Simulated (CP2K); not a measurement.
# CH5BN2 (SMILES NC1BN1) at GFN1-xTB

Aim: the vertical singlet–triplet gap of CH5BN2 at GFN1-xTB, from 2 runs. 

The calculation is run with CP2K 2026.2.

5 further runs of the same task are left out: 2 that didn't finish, 3 set aside as unsound or not needed.

## (1) Starting point

The species is CH5BN2 (9 atoms), meant as a singlet with charge 0. SMILES: `NC1BN1`. Geometry: relaxed at PBE0-D4/def2-TZVP. This is one conformer, not always the lowest.

Bond lengths: N1–C2 1.431 Å, C2–B3 1.561 Å, C2–N4 1.467 Å, B3–N4 1.341 Å, N1–H5 1.010 Å, N1–H6 1.010 Å, C2–H7 1.092 Å, B3–H8 1.184 Å, N4–H9 1.004 Å. Some angles: N1–C2–B3 121.1°, N1–C2–N4 117.3°, B3–C2–N4 52.5°, C2–B3–N4 60.2°, C2–N4–B3 67.4°, N1–C2–H7 115.1°, B3–C2–H7 121.0°, N4–C2–H7 113.6°, C2–N1–H5 112.4°, C2–N1–H6 112.7°.

## (2) A single-point energy at GFN1-xTB

File qs.inp:

```
&GLOBAL
    PROJECT qs
    RUN_TYPE ENERGY
    PRINT_LEVEL MEDIUM
&END GLOBAL

&FORCE_EVAL
    METHOD Quickstep
    &DFT
        CHARGE 0
        MULTIPLICITY 1
        &QS
            METHOD XTB
            EPS_DEFAULT 1.0E-10
            &XTB
                GFN_TYPE 1
                CHECK_ATOMIC_CHARGES F
            &END XTB
        &END QS
        &POISSON
            PERIODIC NONE
            POISSON_SOLVER ANALYTIC
        &END POISSON
        &SCF
            SCF_GUESS ATOMIC
            EPS_SCF 1.0E-07
            MAX_SCF 150
            ADDED_MOS 4
            &DIAGONALIZATION
                ALGORITHM STANDARD
            &END DIAGONALIZATION
            &MIXING
                METHOD BROYDEN_MIXING
                ALPHA 0.3
                NBUFFER 8
            &END MIXING
            &SMEAR ON
                METHOD FERMI_DIRAC
                ELECTRONIC_TEMPERATURE [K] 300
            &END SMEAR
        &END SCF
        # extra output
        &PRINT
            &MOMENTS
                PERIODIC F
                REFERENCE COM
                MAX_MOMENT 1
            &END MOMENTS
            &MO ON
                ENERGIES T
                OCCUPATION_NUMBERS T
                NDIGITS 6
                &EACH
                    QS_SCF 0
                &END EACH
                ADD_LAST NUMERIC
            &END MO
            &HIRSHFELD OFF
            &END HIRSHFELD
        &END PRINT
    &END DFT
    &SUBSYS
        # box in angstrom
        &CELL
            ABC [angstrom] 18.8 19.9 19.5
            PERIODIC NONE
        &END CELL
        &COORD
            N      0.142900     1.194400    -0.640600
            C     -0.364200    -0.077200    -0.222300
            B      0.591200    -1.194100     0.303200
            N     -0.130500    -0.469900     1.171500
            H      0.784000     1.117400    -1.417000
            H     -0.589900     1.842600    -0.892400
            H     -1.366400    -0.317200    -0.582700
            H      1.414200    -2.039000     0.194700
            H     -0.392800    -0.103200     2.068300
        &END COORD
        &TOPOLOGY
            &CENTER_COORDINATES
            &END CENTER_COORDINATES
        &END TOPOLOGY
    &END SUBSYS
&END FORCE_EVAL
```

Run with:

```bash
$ OMP_NUM_THREADS=1 cp2k.psmp -i qs.inp > qs.out 2>&1
```

Output, cut to the lines that bear on the results:

```text
CP2K| version string:                                       CP2K version 2026.2
[...]
 GLOBAL| Method name                                                        CP2K
[...]
 GLOBAL| Run type                                                         ENERGY
[...]
                             - Atoms:                                          9
[...]
                             - Spherical basis functions:                     26
[...]
 Number of electrons:                                                         22
[...]
     1 NoMix/Diag. 0.30E+00    0.0     0.56546834       -12.5101187429 -1.25E+01
[...]
    39 Broy./Diag. 0.30E+00    0.0     0.00000005       -12.5685986582 -4.01E-08
  *** SCF run converged in    39 steps ***
[...]
  Fermi energy:                                                -0.23600296498808
[...]
 TB_DIPOLE| Moment [Debye]         -0.39752918      -0.09219034      -0.34985917
 TB_DIPOLE| Derivative [a.u.]       0.00000000       0.00000000       0.00000000
[...]
 ENERGY| Total FORCE_EVAL ( QS ) energy [hartree]            -12.568598658228321
[...]
```

It took 0.3 s on 1 thread of Arm Neoverse V2, shared host.

## (3) The triplet

File molecule.inp:

```
&GLOBAL
  PROJECT molecule
  RUN_TYPE ENERGY
  PRINT_LEVEL MEDIUM
&END GLOBAL
&FORCE_EVAL
  METHOD QS
  &DFT
    MULTIPLICITY 3
    SPIN_POLARIZED T
    &QS
      METHOD XTB
      EPS_DEFAULT 1.0E-10
      &XTB
        GFN_TYPE 1
        CHECK_ATOMIC_CHARGES F
      &END XTB
    &END QS
    &POISSON
      PERIODIC NONE
      POISSON_SOLVER ANALYTIC
    &END POISSON
    ! self-consistent field
    &SCF
      SCF_GUESS ATOMIC
      EPS_SCF 1.0E-07
      MAX_SCF 40
      &OT
        MINIMIZER CG
        PRECONDITIONER FULL_SINGLE_INVERSE
      &END OT
      &OUTER_SCF
        EPS_SCF 1.0E-07
        MAX_SCF 10
      &END OUTER_SCF
    &END SCF
    &PRINT
      &MOMENTS
        PERIODIC F
        REFERENCE COM
        MAX_MOMENT 1
      &END MOMENTS
      &MO_CUBES
        NLUMO 3
        NHOMO -1
        WRITE_CUBE F
      &END MO_CUBES
      &HIRSHFELD OFF
      &END HIRSHFELD
    &END PRINT
  &END DFT
  &SUBSYS
    &CELL
      ABC 18.8 19.9 19.5
      PERIODIC NONE
    &END CELL
    &COORD
      N      0.142900     1.194400    -0.640600
      C     -0.364200    -0.077200    -0.222300
      B      0.591200    -1.194100     0.303200
      N     -0.130500    -0.469900     1.171500
      H      0.784000     1.117400    -1.417000
      H     -0.589900     1.842600    -0.892400
      H     -1.366400    -0.317200    -0.582700
      H      1.414200    -2.039000     0.194700
      H     -0.392800    -0.103200     2.068300
    &END COORD
    &TOPOLOGY
      &CENTER_COORDINATES
      &END CENTER_COORDINATES
    &END TOPOLOGY
  &END SUBSYS
&END FORCE_EVAL
```

Run with:

```bash
$ OMP_NUM_THREADS=1 cp2k.psmp -i molecule.inp > molecule.out 2>&1
```

Output, cut to the lines that bear on the results:

```text
CP2K| version string:                                       CP2K version 2026.2
[...]
 GLOBAL| Method name                                                        CP2K
[...]
 GLOBAL| Run type                                                         ENERGY
[...]
                             - Atoms:                                          9
[...]
                             - Spherical basis functions:                     26
[...]
 Number of electrons:                                                         12
[...]
     1 OT CG       0.80E-01    0.0     0.06082174       -12.2517823200 -1.23E+01
[...]
     8 OT CG       0.16E+00    0.0     0.00000005       -12.3519693590 -4.58E-13
  *** SCF run converged in     8 steps ***
[...]
 TB_DIPOLE| Moment [Debye]         -1.26557106       1.66939058      -1.11377820
 TB_DIPOLE| Derivative [a.u.]       0.00000000       0.00000000       0.00000000
[...]
 ENERGY| Total FORCE_EVAL ( QS ) energy [hartree]            -12.351969359010623
[...]
```

It took 0.97 s on 1 thread of Arm Neoverse V2, shared host.

## (4) Summary of results

At GFN1-xTB:

| quantity | value |
| --- | --- |
| singlet: total energy | -12.56860 Eh |
| singlet: dipole moment (from atomic charges alone) | 0.54 D |
| singlet: HOMO energy | -10.50 eV |
| singlet: LUMO energy | -5.53 eV |
| singlet: HOMO–LUMO gap | 4.97 eV |
| singlet: dispersion energy | -5.63 kJ/mol |
| triplet: total energy | -12.35197 Eh |
| triplet: dipole moment (from atomic charges alone) | 2.37 D |
| triplet: HOMO energy (highest over α and β) | -4.68 eV |
| triplet: dispersion energy | -5.63 kJ/mol |
| vertical energy of the triplet above the singlet | 5.895 eV |

The method runs without spin polarisation, so open shells lack the exchange term that lowers high spin: such gaps come out too high and can have the wrong sign. At this shape the triplet lies 5.89 eV (569 kJ/mol) above the singlet. The dipole (singlet) comes from point charges on the atoms alone, without atomic dipoles, so it is partial. The dipole (triplet) comes from point charges on the atoms alone, without atomic dipoles, so it is partial.
